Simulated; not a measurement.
# In2BiP: how the settings move a single-point run

Aim: see which settings change the result for In2BiP, by how much, and at what cost. The cell is built on a prototype (ordering on zincblende) and needn't be the phase found in nature.

Program: an electronic-structure code. Level of theory: reference: DFT, r2SCAN, plane waves, PAW. These are calculated values, not measurements.

1 further run of the same task is left out (for a known fault of the program). Runs told in other sessions of the task aren't counted.

### Step 1. The system as given

It takes space group R3m (No. 160, trigonal). Conventional cell: a = 4.462 Å, b = 4.462 Å, c = 22.098 Å, α = 90.00°, β = 90.00°, γ = 120.00°. Around P (site symmetry 3m) lie 4 In at 2.56 to 2.67 Å. Bi (site symmetry 3m) has 4 In at 2.84 to 2.92 Å in its first shell of neighbours. In (site symmetry 3m) is surrounded by 3 P at 2.67 Å and 1 Bi at 2.92 Å. In (site symmetry 3m) has 1 P at 2.56 Å and 3 Bi at 2.84 Å in its first shell of neighbours.

Coordinates:

```cif
data_structure
_symmetry_space_group_name_H-M 'P 1'
_symmetry_Int_Tables_number 1
_cell_length_a 7.8035
_cell_length_b 7.8035
_cell_length_c 7.8035
_cell_angle_alpha 33.224
_cell_angle_beta 33.224
_cell_angle_gamma 33.224
_cell_volume 127.00
loop_
_atom_site_label
_atom_site_type_symbol
_atom_site_fract_x
_atom_site_fract_y
_atom_site_fract_z
_atom_site_occupancy
P1 P 0.99896 0.99896 0.99896 1
Bi1 Bi 0.50201 0.50201 0.50201 1
In1 In 0.63417 0.63417 0.63417 1
In2 In 0.11486 0.11486 0.11486 1
```

### Step 2. The reference run

File input.yaml:

```yaml
crystal:
  lattice:
    - [2.2309312398, 1.2880287518, 7.3660170113]
    - [-2.2309312398, 1.2880287518, 7.3660170113]
    - [0.0, -2.5760575036, 7.3660170113]
  atoms:
    - { symbol: P, position: [-0.0010404313, -0.0010404313, -0.0010404313] }
    - { symbol: Bi, position: [0.502006214, 0.502006214, 0.502006214] }
    - { symbol: In, position: [0.6341744388, 0.6341744388, 0.6341744388] }
    - { symbol: In, position: [0.1148597784, 0.1148597784, 0.1148597784] }
kpoints:
  mp_grid: { grid: [4, 4, 4] }
hamiltonian:
  xc: r2scan
scf:
  occupations: { method: fermi_dirac, width: 0.02 }
  n_extra_bands: 5
output:
  forces: true
  stress: true
  eigenvalues: true
  write_density: true
  write_potential: true
  elf: true
  volumetric_format: npy
```

The run is started by

```bash
$ dft run input.yaml --threads 4 --pin off --max-ram 3686MiB --backend cpu --events-out ev --progress --plain --runs-dir out
```

### Step 3. Changed: occupations.method gaussian, occupations.width 0.5

Edit input.yaml of step 2 so:

```diff
@@ -15,3 +15,3 @@
 scf:
-  occupations: { method: fermi_dirac, width: 0.02 }
+  occupations: { method: gaussian, width: 0.5 }
   n_extra_bands: 5
@@ -21,5 +21 @@
   eigenvalues: true
-  write_density: true
-  write_potential: true
-  elf: true
-  volumetric_format: npy
```

### Step 4. Variant: xc_grid 3

Edit input.yaml of step 2 so:

```diff
@@ -21,5 +21,3 @@
   eigenvalues: true
-  write_density: true
-  write_potential: true
-  elf: true
-  volumetric_format: npy
+basis:
+  xc_grid: 3
```

### Step 5. The same system, input altered

Edit input.yaml of step 2 so:

```diff
@@ -17,2 +17,4 @@
   n_extra_bands: 5
+  convergence: { dr2_threshold: 0.0001 }
+  max_iter: 65
 output:
@@ -21,5 +23 @@
   eigenvalues: true
-  write_density: true
-  write_potential: true
-  elf: true
-  volumetric_format: npy
```

### Step 7. Changing settings: ecutrho_ratio 8

Edit input.yaml of step 2 so:

```diff
@@ -17,2 +17,3 @@
   n_extra_bands: 5
+  max_iter: 60
 output:
@@ -21,5 +22,3 @@
   eigenvalues: true
-  write_density: true
-  write_potential: true
-  elf: true
-  volumetric_format: npy
+basis:
+  ecutrho_ratio: 8
```

### Step 8. Changing settings: occupations.method methfessel_paxton, occupations.width 0.05

Edit input.yaml of step 2 so:

```diff
@@ -15,3 +15,3 @@
 scf:
-  occupations: { method: fermi_dirac, width: 0.02 }
+  occupations: { method: methfessel_paxton, width: 0.05 }
   n_extra_bands: 5
@@ -21,5 +21 @@
   eigenvalues: true
-  write_density: true
-  write_potential: true
-  elf: true
-  volumetric_format: npy
```

### Step 9. A further run, with the input changed

Edit input.yaml of step 2 so:

```diff
@@ -15,3 +15,3 @@
 scf:
-  occupations: { method: fermi_dirac, width: 0.02 }
+  occupations: { method: fixed }
   n_extra_bands: 5
@@ -21,5 +21 @@
   eigenvalues: true
-  write_density: true
-  write_potential: true
-  elf: true
-  volumetric_format: npy
```

(Steps that only read results are left out.)

What does the calculation give? Wanted: for each run, ending; energy change; pressure; gap; force.

As calculated:

| run | ending | energy change | pressure (GPa) | gap (eV) | force (eV/Å) | cycles | time |
| --- | --- | --- | --- | --- | --- | --- | --- |
| reference | converged | 0 | 0.3 | 0.00 | 0.16 | 8 | 9.3 s |
| 1: occupations.method gaussian, occupations.width 0.5 | converged | -1.2 meV/atom (σ→0) | 0.3 | 0.00 | 0.18 | 7 | 6.6 s |
| 2: xc_grid 3 | converged | +0.1 meV/atom | 0.3 | 0.00 | 0.16 | 8 | 6.1 s |
| 3: dr2_threshold 0.0001 | converged | 0.0 meV/atom | 0.3 | 0.00 | 0.16 | 6 | 7.1 s |
| 4: ecutrho_ratio 8 | converged | 0.0 meV/atom | 0.3 | 0.00 | 0.16 | 8 | 11 s |
| 5: occupations.method methfessel_paxton, occupations.width 0.05 | converged | +0.1 meV/atom (σ→0) | 0.3 | 0.00 | 0.17 | 8 | 7.4 s |
| 6: occupations.method fixed, width left out | converged | +1.7 meV/atom (σ→0) | 0.2 | 0.00 | 0.08 | 7 | 7.5 s |

Times don't compare one to one where runs were asked for different outputs or read a saved state (see the inputs); cycles may leave out searches for a lower state.

Residual by cycle in the longest SCF loop of each run; runs are numbered as in the table. The quantity is the density residual dr2, in eV.

```csv
cycle,reference,run 1,run 2,run 3,run 4,run 5,run 6
1,0.0367,0.0339,0.0366,0.0366,0.0366,0.0366,0.0436
2,0.0186,0.0213,0.0187,0.0187,0.0187,0.0179,0.00584
3,0.00161,4.5e-4,0.00162,0.00162,0.00164,0.0019,6.3e-4
4,3.6e-4,1.5e-4,3.6e-4,3.6e-4,3.6e-4,3.8e-4,1.7e-5
5,2.3e-5,3.0e-6,2.3e-5,2.3e-5,2.3e-5,5.3e-5,2.4e-6
6,1.6e-6,1.3e-7,1.7e-6,1.7e-6,1.6e-6,4.4e-6,2.1e-7
7,1.8e-7,7.6e-9,1.9e-7,-,1.8e-7,5.6e-7,1.3e-8
8,1.4e-8,-,1.4e-8,-,1.3e-8,3.3e-8,-
```

**Reading.** Run 6 forced a fixed filling on bands that overlap, as the log warns, so it is not on the ground state. Semilocal functionals close small gaps, and spin-orbit coupling, left out here, moves these band edges, so the missing gap need not be the real solid's.

Cost: 7 timed runs behind this (inputs of 4 atoms) took 6.1 to 11 s of wall time each (median 7.4 s), on 4 threads of Arm Neoverse N1. Of these: r2SCAN single point, 9.3 s. The hosts were shared, and the program was a development build.
